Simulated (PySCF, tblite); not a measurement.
**C₆H₈ClNO, a complex of two parts: infrared bands, interaction energy, NMR shifts and electronic excitations**

Aim: the infrared bands, interaction energy, NMR shifts and electronic excitations of `CCl` with `[O-][n+]1ccccc1`.

Computed with tblite 0.8.0 and PySCF 2.14.0; each step states its level. No surroundings beyond the atoms listed, unless a continuum is named. Atoms count from 0, parts from 1.

## 1. Starting point

17 atoms, charge 0, multiplicity 1; geometry: rigid parts in contact. Parts: 1 = atoms 0–4, `CCl`, charge 0; 2 = atoms 5–16, `[O-][n+]1ccccc1`, charge 0.

## 2. Bringing the parts together with GFN2-xTB

What the job is given:

```
{"job": {"kind": "dock", "xc": "GFN2-xTB", "basis": "xTB"}, "charge": 0, "multiplicity": 1, "parts": [{"atoms": "0-4", "charge": 0, "multiplicity": 1}, {"atoms": "5-16", "charge": 0, "multiplicity": 1}]}
C     -0.151408    -0.005179     0.004022
Cl     1.624345     0.055448    -0.042851
H     -0.494757    -0.575833    -0.853130
H     -0.450735    -0.486682     0.929701
H     -0.527445     1.012245    -0.037742
O     -1.235524    -2.263114     1.465520
N     -0.590675    -2.691481     2.450721
C     -1.179887    -2.818556     3.663992
C     -0.493616    -3.289717     4.757418
C      0.840961    -3.649393     4.639551
C      1.439490    -3.512289     3.395681
C      0.713264    -3.038500     2.329520
H     -2.217327    -2.523379     3.700447
H     -1.009058    -3.372349     5.701282
H      1.394057    -4.022025     5.485663
H      2.475546    -3.773167     3.248060
H      1.129936    -2.913956     1.341932
```

Method: GFN2-xTB search for minima from random contacts, gas phase.

Command:

```sh
$ OMP_NUM_THREADS=1 python cluster_run.py task.json out
```

This one command runs all jobs of the session in turn.

Output:

```text
step      E/eV     max force
  0    -772.59133    0.429
  1    -772.59366    0.282
  2    -772.59595    0.218
  3    -772.60041    0.110
  4    -772.60156    0.131
  5    -772.60427    0.176
  6    -772.60629    0.170
  7    -772.60919    0.185
  8    -772.61264    0.181
  9    -772.61675    0.146
 10    -772.62012    0.134
 11    -772.62244    0.142
 12    -772.62442    0.150
 13    -772.62675    0.110
 14    -772.62909    0.107
 15    -772.63098    0.107
 16    -772.63254    0.123
 17    -772.63397    0.131
 18    -772.63547    0.140
 19    -772.63746    0.137
 20    -772.64015    0.131
 21    -772.64319    0.141
 22    -772.64538    0.101
 23    -772.64709    0.084
 24    -772.64914    0.103
 25    -772.65094    0.102
 26    -772.65245    0.085
 27    -772.65401    0.100
 28    -772.65571    0.091
 29    -772.65719    0.080
 30    -772.65853    0.077
 31    -772.65997    0.084
 32    -772.66150    0.095
 33    -772.66287    0.101
 34    -772.66402    0.108
 35    -772.66526    0.104
 36    -772.66699    0.098
 37    -772.67088    0.115
 38    -772.67279    0.118
 39    -772.67547    0.127
 40    -772.67792    0.125
 41    -772.68233    0.117
 42    -772.68655    0.139
 43    -772.68746    0.186
 44    -772.69054    0.154
 45    -772.69176    0.123
 46    -772.69367    0.050
 47    -772.69402    0.054
 48    -772.69428    0.038
 49    -772.69437    0.027
 50    -772.69449    0.027
 51    -772.69458    0.021
 52    -772.69464    0.017
 53    -772.69468    0.015

distinct minima (kcal/mol above the lowest): 0.00 0.80 2.53 4.41
binding energy -4.942 kcal/mol
```

Relaxation path:

```csv
step,energy from step 0 (eV),largest force (eV/Å)
0,0.0000,0.4288
2,-0.0046,0.2187
4,-0.0102,0.1317
6,-0.0150,0.1693
8,-0.0213,0.1810
10,-0.0288,0.1344
12,-0.0331,0.1495
14,-0.0378,0.1072
16,-0.0412,0.1233
18,-0.0441,0.1404
20,-0.0488,0.1316
22,-0.0541,0.1000
24,-0.0578,0.1036
26,-0.0611,0.0847
28,-0.0644,0.0916
30,-0.0672,0.0775
32,-0.0702,0.0947
34,-0.0727,0.1084
36,-0.0757,0.0977
38,-0.0815,0.1179
40,-0.0866,0.1245
42,-0.0952,0.1392
44,-0.0992,0.1532
46,-0.1023,0.0500
48,-0.1030,0.0375
50,-0.1032,0.0273
52,-0.1033,0.0171
53,-0.1033,0.0145
```

Close pairs (by a distance rule), those that changed most:

```csv
bond,before (Å),after (Å),change (Å)
O5–N6,1.253,1.258,+0.005
C0–H3,1.086,1.089,+0.004
N6–C7,1.355,1.352,-0.002
N6–C11,1.355,1.353,-0.002
C0–Cl1,1.777,1.775,-0.002
C10–C11,1.374,1.375,+0.000
C8–C9,1.387,1.387,-0.000
C7–C8,1.374,1.374,+0.000
```

Contacts between the parts in the structure taken on (a selection, picked against the atoms' radii; other short pairs can be missing):

```csv
atoms,distance (Å),kind (by distance and angle),angle (°)
H3···O5,2.09,weak hydrogen bond,162
```

Minima and a leading contact of each: 0.00 kcal/mol, H3···O5 2.09 Å (weak hydrogen bond); 0.80 kcal/mol, H3···O5 2.09 Å (weak hydrogen bond); 2.53 kcal/mol, Cl1···C7 3.37 Å (inside the van der Waals sum); 4.41 kcal/mol, H4···C10 2.88 Å (at van der Waals distance).

## 3. Harmonic vibrations: GFN2-xTB

What the job is given:

```
{"job": {"kind": "ir", "xc": "GFN2-xTB", "basis": "xTB"}, "charge": 0, "multiplicity": 1, "parts": [{"atoms": "0-4", "charge": 0, "multiplicity": 1}, {"atoms": "5-16", "charge": 0, "multiplicity": 1}]}
C     -0.137115     0.035130    -0.217945
Cl     1.543417    -0.154338     0.322310
H     -0.169230    -0.152675    -1.286695
H     -0.749268    -0.685116     0.322889
H     -0.445971     1.052490     0.001755
O     -1.329172    -2.206651     1.627892
N     -0.635660    -2.668692     2.570903
C     -1.183030    -2.858631     3.792974
C     -0.451913    -3.362133     4.842347
C      0.883012    -3.691841     4.661242
C      1.435933    -3.492558     3.404732
C      0.666396    -2.984768     2.385087
H     -2.223806    -2.585193     3.875737
H     -0.931586    -3.494452     5.799330
H      1.471592    -4.090118     5.471062
H      2.470592    -3.727747     3.211714
H      1.052978    -2.800633     1.394455
```

Level: GFN2-xTB harmonic vibrations, gas phase.

Output:

```text
mode    cm-1     km/mol
  1     -14.5      0.67
  2      29.6      7.27
  3      42.1      2.80
  4      62.7      2.43
  5     140.7     11.61
  6     179.6      0.65
  7     216.3     17.25
  8     377.9      0.36
  9     463.9     19.56
 10     488.2      0.28
 11     520.4      4.34
 12     616.1      0.21
 13     654.8      2.81
 14     709.5     15.25
 15     774.4     71.95
 16     859.1     19.77
 17     862.1      2.74
 18     878.3     11.60
 19     918.4      0.32
 20     920.5      0.18
 21    1007.0      0.30
 22    1013.6      2.18
 23    1026.6      9.49
 24    1084.9      0.20
 25    1095.6      1.15
 26    1161.7      0.05
 27    1180.8     15.84
 28    1260.6      0.87
 29    1283.3      1.99
 30    1326.3     11.68
 31    1348.2    108.08
 32    1437.5      7.35
 33    1440.1      4.95
 34    1449.3      5.30
 35    1488.1    228.86
 36    1534.7      5.84
 37    1621.0    117.35
 38    3003.2     81.97
 39    3038.7      3.63
 40    3045.3      2.09
 41    3100.8      4.15
 42    3103.8     11.02
 43    3114.1      6.32
 44    3116.1      5.84
 45    3120.6     11.87
```

The strongest bands and the atoms that carry them:

```csv
cm⁻¹,km/mol,atoms
774,72.0,"H14 27 %, N6 19 %, H15 11 %, H13 11 %"
859,19.8,"C8 23 %, C10 23 %, O5 23 %"
1348,108.1,"O5 19 %, N6 16 %, C7 10 %, C11 10 %"
1488,228.9,"N6 36 %, C10 13 %, O5 13 %, C8 12 %"
1621,117.3,"C7 21 %, C11 21 %, C8 18 %, C10 18 %"
3003,82.0,H3 86 %
```

Strongest bands of the parts alone (cm⁻¹, km/mol): part 1: 713 (24), 1441 (7), 1442 (7); part 2: 1354 (97), 1494 (240), 1624 (146).

On forming the cluster at 298.15 K and 1 atm (harmonic, kcal/mol): zero-point energy +0.69, all enthalpy terms beyond the electronic energy +0.69, −TΔS +9.86. 1 imaginary mode is left out of these sums, so they are rough.

## 4. Interaction energy: PBE0-D3(BJ)/def2-SVP

Settings changed since step 3:

```diff
@@ -1,2 +1,2 @@
-{"job": {"kind": "ir", "xc": "GFN2-xTB", "basis": "xTB"}, "charge": 0, "multiplicity": 1, "parts": [{"atoms": "0-4", "charge": 0, "multiplicity": 1}, {"atoms": "5-16", "charge": 0, "multiplicity": 1}]}
+{"job": {"kind": "inter", "xc": "PBE0", "basis": "def2-SVP", "disp": "d3bj", "pairs": false}, "charge": 0, "multiplicity": 1, "parts": [{"atoms": "0-4", "charge": 0, "multiplicity": 1}, {"atoms": "5-16", "charge": 0, "multiplicity": 1}]}
 C     -0.137115     0.035130    -0.217945
```

Method: PBE0-D3(BJ)/def2-SVP interaction energy, counterpoise and uncorrected, gas phase.

Output:

```text
part 1, own basis, geometry of the cluster
coarse grid: 4576 points
cycle   1  E = -499.6685590326  dE = -2.341e-02  |g| = 1.696e-01  |ddm| = 1.973e+00
cycle   2  E = -499.6728547202  dE = -4.296e-03  |g| = 1.313e-01  |ddm| = 4.456e-01
cycle   3  E = -499.6773244900  dE = -4.470e-03  |g| = 2.772e-02  |ddm| = 1.990e-01
cycle   4  E = -499.6775051094  dE = -1.806e-04  |g| = 8.645e-03  |ddm| = 2.850e-02
cycle   5  E = -499.6775241261  dE = -1.902e-05  |g| = 8.133e-04  |ddm| = 7.643e-03
cycle   6  E = -499.6775242839  dE = -1.578e-07  |g| = 1.793e-04  |ddm| = 8.366e-04
final grid: 39072 points
cycle   7  E = -499.7283112137  dE = -7.523e-06  |g| = 4.332e-03  |ddm| = 1.108e-02
cycle   8  E = -499.7283099792  dE =  1.235e-06  |g| = 4.862e-03  |ddm| = 7.606e-03
cycle   9  E = -499.7283159789  dE = -6.000e-06  |g| = 5.143e-04  |ddm| = 4.090e-03
cycle  10  E = -499.7283160508  dE = -7.187e-08  |g| = 2.152e-05  |ddm| = 7.055e-04
cycle  11  E = -499.7283160509  dE = -9.038e-11  |g| = 8.275e-06  |ddm| = 2.517e-05
converged SCF energy = -499.7283160509

part 2, own basis, geometry of the cluster
coarse grid: 10680 points
cycle   1  E = -322.6386433136  dE =  1.490e+00  |g| = 8.687e-01  |ddm| = 4.044e+00
cycle   2  E = -321.8115901238  dE =  8.271e-01  |g| = 2.089e+00  |ddm| = 3.954e+00
cycle   3  E = -322.7597289270  dE = -9.481e-01  |g| = 3.480e-01  |ddm| = 3.366e+00
cycle   4  E = -322.7851766173  dE = -2.545e-02  |g| = 1.747e-01  |ddm| = 5.861e-01
cycle   5  E = -322.7923710570  dE = -7.194e-03  |g| = 4.346e-02  |ddm| = 2.235e-01
cycle   6  E = -322.7928660484  dE = -4.950e-04  |g| = 9.902e-03  |ddm| = 6.109e-02
cycle   7  E = -322.7928907976  dE = -2.475e-05  |g| = 4.026e-03  |ddm| = 1.402e-02
cycle   8  E = -322.7928944728  dE = -3.675e-06  |g| = 4.348e-04  |ddm| = 4.015e-03
final grid: 105104 points
cycle   9  E = -322.8421980304  dE = -7.415e-06  |g| = 1.138e-02  |ddm| = 2.787e-02
cycle  10  E = -322.8420859836  dE =  1.120e-04  |g| = 2.528e-02  |ddm| = 3.873e-02
cycle  11  E = -322.8422252731  dE = -1.393e-04  |g| = 2.525e-03  |ddm| = 3.108e-02
cycle  12  E = -322.8422268098  dE = -1.537e-06  |g| = 4.900e-04  |ddm| = 3.397e-03
cycle  13  E = -322.8422268537  dE = -4.391e-08  |g| = 1.817e-04  |ddm| = 5.287e-04
cycle  14  E = -322.8422268625  dE = -8.729e-09  |g| = 4.128e-05  |ddm| = 2.417e-04
cycle  15  E = -322.8422268629  dE = -4.012e-10  |g| = 1.218e-05  |ddm| = 5.188e-05
converged SCF energy = -322.8422268629

part 1, own basis, relaxed alone
coarse grid: 4576 points
cycle   1  E = -499.6685706160  dE = -2.417e-02  |g| = 1.693e-01  |ddm| = 1.974e+00
cycle   2  E = -499.6728597776  dE = -4.289e-03  |g| = 1.308e-01  |ddm| = 4.441e-01
cycle   3  E = -499.6772975466  dE = -4.438e-03  |g| = 2.772e-02  |ddm| = 1.986e-01
cycle   4  E = -499.6774782731  dE = -1.807e-04  |g| = 8.664e-03  |ddm| = 2.855e-02
cycle   5  E = -499.6774973733  dE = -1.910e-05  |g| = 8.143e-04  |ddm| = 7.660e-03
cycle   6  E = -499.6774975315  dE = -1.582e-07  |g| = 1.792e-04  |ddm| = 8.373e-04
final grid: 39072 points
cycle   7  E = -499.7283283992  dE = -7.103e-06  |g| = 4.271e-03  |ddm| = 1.076e-02
cycle   8  E = -499.7283272996  dE =  1.100e-06  |g| = 4.760e-03  |ddm| = 7.569e-03
cycle   9  E = -499.7283330389  dE = -5.739e-06  |g| = 5.201e-04  |ddm| = 4.010e-03
cycle  10  E = -499.7283331123  dE = -7.343e-08  |g| = 2.207e-05  |ddm| = 7.095e-04
cycle  11  E = -499.7283331124  dE = -9.675e-11  |g| = 8.143e-06  |ddm| = 2.457e-05
converged SCF energy = -499.7283331124

part 2, own basis, relaxed alone
coarse grid: 10680 points
cycle   1  E = -322.6409958317  dE =  1.493e+00  |g| = 8.659e-01  |ddm| = 4.047e+00
cycle   2  E = -321.8414597828  dE =  7.995e-01  |g| = 2.067e+00  |ddm| = 3.888e+00
cycle   3  E = -322.7612940634  dE = -9.198e-01  |g| = 3.452e-01  |ddm| = 3.300e+00
cycle   4  E = -322.7863375219  dE = -2.504e-02  |g| = 1.721e-01  |ddm| = 5.800e-01
cycle   5  E = -322.7933179252  dE = -6.980e-03  |g| = 4.284e-02  |ddm| = 2.211e-01
cycle   6  E = -322.7937986933  dE = -4.808e-04  |g| = 9.884e-03  |ddm| = 6.027e-02
cycle   7  E = -322.7938234222  dE = -2.473e-05  |g| = 3.987e-03  |ddm| = 1.392e-02
cycle   8  E = -322.7938270241  dE = -3.602e-06  |g| = 4.375e-04  |ddm| = 3.982e-03
final grid: 105104 points
cycle   9  E = -322.8424249283  dE = -7.387e-06  |g| = 1.183e-02  |ddm| = 3.033e-02
cycle  10  E = -322.8423004468  dE =  1.245e-04  |g| = 2.656e-02  |ddm| = 4.077e-02
cycle  11  E = -322.8424543384  dE = -1.539e-04  |g| = 2.419e-03  |ddm| = 3.261e-02
cycle  12  E = -322.8424557625  dE = -1.424e-06  |g| = 5.030e-04  |ddm| = 3.264e-03
cycle  13  E = -322.8424558091  dE = -4.662e-08  |g| = 1.870e-04  |ddm| = 5.460e-04
cycle  14  E = -322.8424558185  dE = -9.406e-09  |g| = 3.886e-05  |ddm| = 2.472e-04
cycle  15  E = -322.8424558189  dE = -3.437e-10  |g| = 1.250e-05  |ddm| = 4.810e-05
converged SCF energy = -322.8424558189

cluster
final grid: 144176 points
cycle   1  E = -822.5790143905  dE = -8.101e-03  |g| = 2.210e-02  |ddm| = 6.348e-01
cycle   2  E = -822.5789474250  dE =  6.697e-05  |g| = 3.326e-02  |ddm| = 9.677e-02
cycle   3  E = -822.5791968087  dE = -2.494e-04  |g| = 1.009e-02  |ddm| = 4.859e-02
cycle   4  E = -822.5792167824  dE = -1.997e-05  |g| = 3.546e-03  |ddm| = 1.691e-02
cycle   5  E = -822.5792198894  dE = -3.107e-06  |g| = 1.400e-03  |ddm| = 5.613e-03
cycle   6  E = -822.5792204081  dE = -5.187e-07  |g| = 3.925e-04  |ddm| = 1.867e-03
cycle   7  E = -822.5792204425  dE = -3.437e-08  |g| = 1.115e-04  |ddm| = 4.572e-04
cycle   8  E = -822.5792204454  dE = -2.933e-09  |g| = 4.123e-05  |ddm| = 1.588e-04
cycle   9  E = -822.5792204457  dE = -3.131e-10  |g| = 1.735e-05  |ddm| = 5.975e-05
converged SCF energy = -822.5792204457

part 1 in the basis of the cluster
final grid: 144176 points
cycle   1  E = -499.7301695130  dE = -1.853e-03  |g| = 7.536e-03  |ddm| = 3.147e-01
cycle   2  E = -499.7301962560  dE = -2.674e-05  |g| = 4.027e-03  |ddm| = 2.818e-02
cycle   3  E = -499.7302003574  dE = -4.101e-06  |g| = 1.345e-03  |ddm| = 7.653e-03
cycle   4  E = -499.7302007678  dE = -4.104e-07  |g| = 6.235e-04  |ddm| = 2.087e-03
cycle   5  E = -499.7302008697  dE = -1.019e-07  |g| = 2.287e-05  |ddm| = 5.458e-04
cycle   6  E = -499.7302008698  dE = -1.378e-10  |g| = 7.508e-06  |ddm| = 3.435e-05
converged SCF energy = -499.7302008698

part 2 in the basis of the cluster
final grid: 144176 points
cycle   1  E = -322.8446953585  dE = -2.470e-03  |g| = 1.118e-02  |ddm| = 3.304e-01
cycle   2  E = -322.8446598775  dE =  3.548e-05  |g| = 1.982e-02  |ddm| = 4.721e-02
cycle   3  E = -322.8447456439  dE = -8.577e-05  |g| = 3.737e-03  |ddm| = 2.925e-02
cycle   4  E = -322.8447489349  dE = -3.291e-06  |g| = 1.372e-03  |ddm| = 5.637e-03
cycle   5  E = -322.8447494274  dE = -4.925e-07  |g| = 3.164e-04  |ddm| = 1.710e-03
cycle   6  E = -322.8447494515  dE = -2.410e-08  |g| = 8.551e-05  |ddm| = 3.858e-04
cycle   7  E = -322.8447494534  dE = -1.930e-09  |g| = 3.419e-05  |ddm| = 1.344e-04
cycle   8  E = -322.8447494536  dE = -2.254e-10  |g| = 1.044e-05  |ddm| = 3.671e-05
converged SCF energy = -322.8447494536

Interaction energy (kcal/mol)
  counterpoise       -4.248
  uncorrected        -7.015
  dispersion part    -1.569
  deformation         0.154
  binding            -4.095

Decomposition of the uncorrected value (kcal/mol)
  electrostatic      -5.226
  Pauli               4.993
  orbital            -5.213
  dispersion         -1.569

Charge of each part in the cluster: -0.011 0.011
```

Run time: 94 s. Hardware: 1 thread of Arm Neoverse N1, shared host; peak memory 0.61 GiB.

Contacts at this geometry (a selection, picked against the atoms' radii; other short pairs can be missing):

```csv
atoms,distance (Å),kind (by distance and angle),angle (°)
H3···O5,2.09,weak hydrogen bond,162
```

The decomposition goes in steps from the parts' own densities: electrostatics between them unchanged, then the rise on making their orbitals orthogonal (called Pauli here; it holds the exchange-correlation between the parts too, so it can be small or negative at long range), then orbital relaxation, then the dispersion term. Charges of the parts share the cluster's density out in proportion to the parts' own densities.

The SCF energies in the log hold no dispersion term; the tabulated energies do.

The parts:

```csv
part,SMILES,deformation (kcal/mol),HOMO alone (eV),charge in the cluster (e)
1,CCl,0.01,-8.17,-0.011
2,[O-][n+]1ccccc1,0.14,-6.23,0.011
```

0.11 electrons are displaced on forming the cluster; the change lies nearest to H3 21 %; Cl1 15 %; C0 13 %; O5 12 %.

(Continued in part 2 of 3.)
